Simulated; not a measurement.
# ZrH6Pb2: one candidate of a structure search, part 3 of 3

Where does this trial cell of ZrH6Pb2 go when cell and atoms are let free?

DFT PBE, scalar-relativistic, plane waves, PAW. The steps go on from the part before.

## Step 5: A further run, with the input changed

File input.yaml:

```yaml
crystal:
  lattice:
    - [0.0, 3.8522001126, 3.8522001126]
    - [3.8522001126, 0.0, 3.8522001126]
    - [3.8522001126, 3.8522001126, 0.0]
  atoms:
    - { symbol: Zr, position: [0.0, 0.0, 0.0] }
    - { symbol: H, position: [0.7416118991, 0.2583881009, 0.2583881009] }
    - { symbol: H, position: [0.2583881009, 0.7416118991, 0.2583881009] }
    - { symbol: H, position: [0.2583881009, 0.7416118991, 0.7416118991] }
    - { symbol: H, position: [0.7416118991, 0.2583881009, 0.7416118991] }
    - { symbol: H, position: [0.2583881009, 0.2583881009, 0.7416118991] }
    - { symbol: H, position: [0.7416118991, 0.7416118991, 0.2583881009] }
    - { symbol: Pb, position: [0.25, 0.25, 0.25] }
    - { symbol: Pb, position: [0.75, 0.75, 0.75] }
basis:
  ecutwfc: 420
kpoints:
  mp_grid: { grid: [1, 1, 1] }
hamiltonian:
  xc: pbe
scf:
  occupations: { method: gaussian, width: 0.1 }
  max_iter: 50
output:
  forces: true
  eigenvalues: true
  stress: true
```

Started as:

```console
dft run input.yaml --threads 1 --pin off --max-ram 2048MiB --backend cpu --events-out ev --progress --plain --runs-dir out
```

The program printed, shortened:

```text
Warning: RAYON_NUM_THREADS=1 ignored (pool sized by the plan → 1); use --threads N
[...]
Pseudopotentials: kind: paw
Pseudopotential: Zr, paw, valence charge 12, recommended cutoff 420 eV (normal), Zr.paw
Pseudopotential: H, paw, valence charge 1, recommended cutoff 420 eV (normal), H.paw
Pseudopotential: Pb, paw, valence charge 14, recommended cutoff 420 eV (normal), Pb.paw
Functional definition: PBE
[...]
Crystal: 9 atoms, lattice volume = 114.329 Å³
[...]
  atom   4  H      0.17550828     0.00000000    -0.00000000
  atom   5  H      0.00000000     0.17550828     0.00000000
  atom   6  H      0.00000000     0.00000000    -0.17550828
  atom   7  H      0.00000000    -0.00000000     0.17550828
  atom   8  Pb     0.00000000    -0.00000000     0.00000000
[...]
--- Stress (GPa, compression-positive) ---
       -1.645599      -0.000000      -0.000000
        0.000000      -1.645599      -0.000000
       -0.000000       0.000000      -1.645599
  P = ⅓ Tr σ = -1.6456 GPa (-16.456 kbar)
--- Band table (eV) ---
[...]
```

Wall time 1.2 s (1 thread of Intel Xeon Platinum 8259CL at 2.50GHz (Skylake/Cascade Lake), shared host); peak memory 0.39 GiB.

## Step 6: Can this result be trusted?

This run ends as converged. That alone doesn't make the input a sound one.

The suspect setting: kpoints.mp_grid.grid is [1, 1, 1]. Band dispersion is ignored when only one k-point is used.

To undo it: set kpoints.mp_grid.grid to [8, 8, 8].

| run | ending | energy change | pressure (GPa) | gap (eV) | force (eV/Å) | cycles | time |
| --- | --- | --- | --- | --- | --- | --- | --- |
| step 4 | converged | 0 | 0.0 | 0.00 | 0.00 | - | 35 s |
| altered | converged | +892.1 meV/atom | -1.6 | 0.00 | 0.18 | 8 | 1.2 s |

Changing the k-point mesh moves the energy by +892.1 meV/atom, and the pressure goes from 0.0 to -1.6 GPa and the largest force goes from 0.00 to 0.18 eV/Å. The energy is not variational in the mesh, so the sign tells nothing.

## Step 7: Results

What follows sums up all 3 parts. Changes of volume or cell count from the first structure of part 1.

| quantity | value |
| --- | --- |
| symmetry at the end (tolerance 0.05 Å) | space group Fm-3m (No. 225) |
| conventional cell | a = 7.704 Å, b = 7.704 Å, c = 7.704 Å, α = 90.00°, β = 90.00°, γ = 90.00° |
| volume | 12.70 Å³/atom |
| energy over the elements (uncorrected; H, N, O, F and Cl as molecules) | +0.22 eV/atom |
| gap on the mesh | none (metal) |

In words: The space group Fm-3m (No. 225) is kept, and the volume per atom shrinks by 3.3 % from the first guess. With a positive formation energy it can't be a ground state. No finished test with a distortion of lower symmetry is shown, so the end may be a saddle point. Spin-orbit coupling is left out for Pb.
